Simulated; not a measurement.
# HfSi+ (sextet): trial inputs and their diagnosis

1 input is run for HfSi+ (sextet) as typed; the log has to tell whether the result can be used and what must change.

Method: the settings change from run to run; program: unnamed code, Gaussian basis.

25 further runs of the same task are left out: 11 for a known fault of the program, 7 that didn't finish, 7 set aside as unsound or not needed. Runs told in other sessions of the task aren't counted.

### Step 1. What is computed

The geometry is a PBE0/def2-TZVP stationary point (not a proven minimum) of the parent state, kept for this charge and spin. No spin-orbit coupling is included. Elements past krypton take def2 core potentials.

2 atoms, charge 1, spin multiplicity 6.

Atoms are counted from 1 here; the program's logs count them from 0.

Bond lengths: Hf1–Si2 2.547 Å.

### Step 2. Input 1

in.yaml

```yaml
crystal:
  periodic: [false, false, false]
  atoms:
    - {symbol: Hf, position_ang: [0.000000, 0.000000, 0.000000]}
    - {symbol: Si, position_ang: [0.000000, 0.000000, 2.547000]}
basis:
  gaussian: {orbitals: def2-SVP}
total_charge: 1
magnetization: {spin_polarized: false, initial_magnetization: 5}
correlation: {method: sc_nevpt2, electrons: outside_noble_gas, active_space: {window: {electrons: 7, orbitals: 7}, states: [{multiplicity: 6, weights: [1, 1]}], root: 2}}
```

Launch:

```console
dft run in.yaml --threads 1 --pin off --events-out ev --progress --plain --max-ram 2393MiB
```

Standard output:

```text
Error: the active space averages no state 2, counted from zero
```

It took 0.03 s on 1 thread of Arm Neoverse V1, shared host.

What is wrong: The run was refused. The root asked for lies beyond the states averaged. Cure: average more states or name a lower root.

### Step 3. Summary

```csv
input,level,ended,cause,time
1,"NEVPT2(7,7)/def2-SVP",refused,the root asked for lies beyond the states averaged,0.03 s
```

1 refused.
